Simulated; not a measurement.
## Molecular dynamics of Tl₃Ga₄Te₈, charge -1

The input (input.yaml):

```yaml
accuracy: low
crystal:
  lattice:
    - [8.59758, 0.0, 0.0]
    - [0.0, 8.59758, 0.0]
    - [0.0, 0.0, 7.0023]
  atoms:
    - { symbol: Tl, position: [-0.01013262, -0.00822739, 0.24059928] }
    - { symbol: Tl, position: [0.02052108, -0.0490811, 0.72654905] }
    - { symbol: Ga, position: [-0.01184031, 0.48617575, 0.24481239] }
    - { symbol: Ga, position: [0.48179511, 0.03167489, 0.26642136] }
    - { symbol: Te, position: [0.13783903, 0.66507504, 0.00626779] }
    - { symbol: Te, position: [0.30704416, 0.16692542, -0.0348087] }
    - { symbol: Te, position: [0.35105049, 0.81288035, 0.48018494] }
    - { symbol: Te, position: [0.20120867, 0.36169902, 0.49937341] }
    - { symbol: Tl, position: [0.50552489, 0.54679659, 0.75221038] }
    - { symbol: Ga, position: [0.49707812, -0.01557939, 0.74520613] }
    - { symbol: Ga, position: [-0.00548726, 0.47994717, 0.76311083] }
    - { symbol: Te, position: [0.64960769, 0.18462342, 0.53737139] }
    - { symbol: Te, position: [0.83325518, 0.65587348, 0.49657686] }
    - { symbol: Te, position: [0.84243185, 0.30689931, 0.00672131] }
    - { symbol: Te, position: [0.67308628, 0.87257731, 0.04670902] }
total_charge: -1
basis:
  ecutwfc: 420.0
kpoints:
  mp_grid: { grid: [1, 1, 1] }
hamiltonian:
  xc: pbe
scf:
  occupations: { method: fermi_dirac, width: 0.05 }
  lower_state_search: "off"
md:
  timestep: 3
  n_steps: 400
  ensemble: nvt_nose_hoover
  temperature: 650.0
  initial_velocities: maxwell_boltzmann
  seed: 122792
  nose_hoover: { tau: 100.0, chain_length: 1 }
```

Run as:

```bash
$ dft run input.yaml --threads 1 --pin off --max-ram 3072MiB --backend cpu --events-out ev --progress --plain --runs-dir out
```

It goes on from the last frame of an earlier run, with new velocities.

Output, in part (step lines):

```
md step     0: t =     0.00 fs  T =   650.0 K  F+E_penalty+E_count = -105302.76115028 eV  E_kin = 1.176266 eV  conserved = -105301.58488429 eV  (12 SCF iters)
md step     1: t =     3.00 fs  T =   675.3 K  F+E_penalty+E_count = -105302.80699868 eV  E_kin = 1.222001 eV  conserved = -105301.58498663 eV  (7 SCF iters)
md step     2: t =     6.00 fs  T =   697.7 K  F+E_penalty+E_count = -105302.84778692 eV  E_kin = 1.262589 eV  conserved = -105301.58508984 eV  (7 SCF iters)
md step     3: t =     9.00 fs  T =   716.4 K  F+E_penalty+E_count = -105302.88192572 eV  E_kin = 1.296358 eV  conserved = -105301.58519249 eV  (8 SCF iters)
md step     4: t =    12.00 fs  T =   730.4 K  F+E_penalty+E_count = -105302.90788676 eV  E_kin = 1.321709 eV  conserved = -105301.58529051 eV  (7 SCF iters)
md step     5: t =    15.00 fs  T =   738.9 K  F+E_penalty+E_count = -105302.92427142 eV  E_kin = 1.337193 eV  conserved = -105301.58537753 eV  (3 SCF iters)
md step     6: t =    18.00 fs  T =   741.4 K  F+E_penalty+E_count = -105302.92991269 eV  E_kin = 1.341621 eV  conserved = -105301.58544517 eV  (3 SCF iters)
md step     7: t =    21.00 fs  T =   737.3 K  F+E_penalty+E_count = -105302.92401407 eV  E_kin = 1.334205 eV  conserved = -105301.58548188 eV  (3 SCF iters)
[... lines left out ...]
md step   399: t =  1197.00 fs  T =   466.8 K  F+E_penalty+E_count = -105302.63032438 eV  E_kin = 0.844811 eV  conserved = -105301.58456895 eV  (3 SCF iters)
md step   400: t =  1200.00 fs  T =   488.2 K  F+E_penalty+E_count = -105302.67788110 eV  E_kin = 0.883428 eV  conserved = -105301.58474385 eV  (7 SCF iters)
```

The steps, from the saved trajectory:

| time (fs) | T (K) | potential energy less start (eV) | conserved less start (meV/atom) |
| --- | --- | --- | --- |
| 0.0 | 650 | 0.000 | 0.00 |
| 39.0 | 602 | 0.071 | 0.02 |
| 78.0 | 684 | -0.081 | -0.04 |
| 117.0 | 466 | 0.321 | 0.04 |
| 156.0 | 569 | 0.197 | -0.01 |
| 195.0 | 472 | 0.496 | 0.03 |
| 234.0 | 684 | 0.290 | 0.01 |
| 273.0 | 855 | 0.253 | 0.05 |
| 312.0 | 778 | 0.527 | 0.07 |
| 351.0 | 802 | 0.511 | 0.04 |
| 390.0 | 694 | 0.645 | 0.05 |
| 429.0 | 674 | 0.599 | 0.05 |
| 468.0 | 877 | 0.107 | -0.01 |
| 507.0 | 556 | 0.467 | 0.08 |
| 546.0 | 601 | 0.229 | 0.01 |
| 585.0 | 470 | 0.347 | 0.02 |
| 624.0 | 561 | 0.147 | 0.00 |
| 663.0 | 486 | 0.290 | 0.04 |
| 702.0 | 645 | 0.064 | -0.05 |
| 741.0 | 426 | 0.554 | 0.04 |
| 780.0 | 534 | 0.517 | 0.04 |
| 819.0 | 628 | 0.611 | 0.05 |
| 858.0 | 997 | 0.257 | 0.00 |
| 897.0 | 699 | 0.995 | 0.13 |
| 936.0 | 826 | 0.829 | 0.07 |
| 975.0 | 935 | 0.585 | 0.02 |
| 1014.0 | 686 | 0.873 | 0.10 |
| 1053.0 | 831 | 0.353 | 0.05 |
| 1092.0 | 595 | 0.477 | 0.05 |
| 1131.0 | 656 | 0.133 | 0.03 |
| 1170.0 | 480 | 0.199 | 0.05 |

The run went to its last step. The conserved energy stayed within 0.16 meV per atom of its start (net change 0.0093 meV per atom), so the integration is sound. A run of 1.2 ps of so small a system gives no equilibrium averages. Limits of this set-up: coarse k mesh, low accuracy level, charged cell in a uniform background, uncorrected.

Mean squared displacements from the first frame to the last, about the centre of mass: Tl 0.10 Å², Ga 0.09 Å², Te 0.12 Å².

Last frame:

```xyz
15
Lattice="8.5976 0.0000 0.0000 0.0000 8.5976 0.0000 0.0000 0.0000 7.0023" Properties=species:S:1:pos:R:3
Tl -0.245 -0.250 1.819
Tl 0.000 -0.538 5.400
Ga 0.173 4.246 1.776
Ga 4.434 0.231 1.566
Te 1.573 5.630 0.038
Te 2.812 1.681 -0.224
Te 2.964 7.275 3.241
Te 1.613 3.091 3.559
Tl 4.204 4.459 5.333
Ga 4.438 0.061 5.070
Ga -0.024 4.263 5.413
Te 5.708 1.610 3.423
Te 7.354 5.835 3.484
Te 7.155 2.947 0.168
Te 5.522 7.215 -0.064
```

The run took 22 min on 1 thread of Arm Neoverse V1 (shared host), peak memory 0.61 GiB.
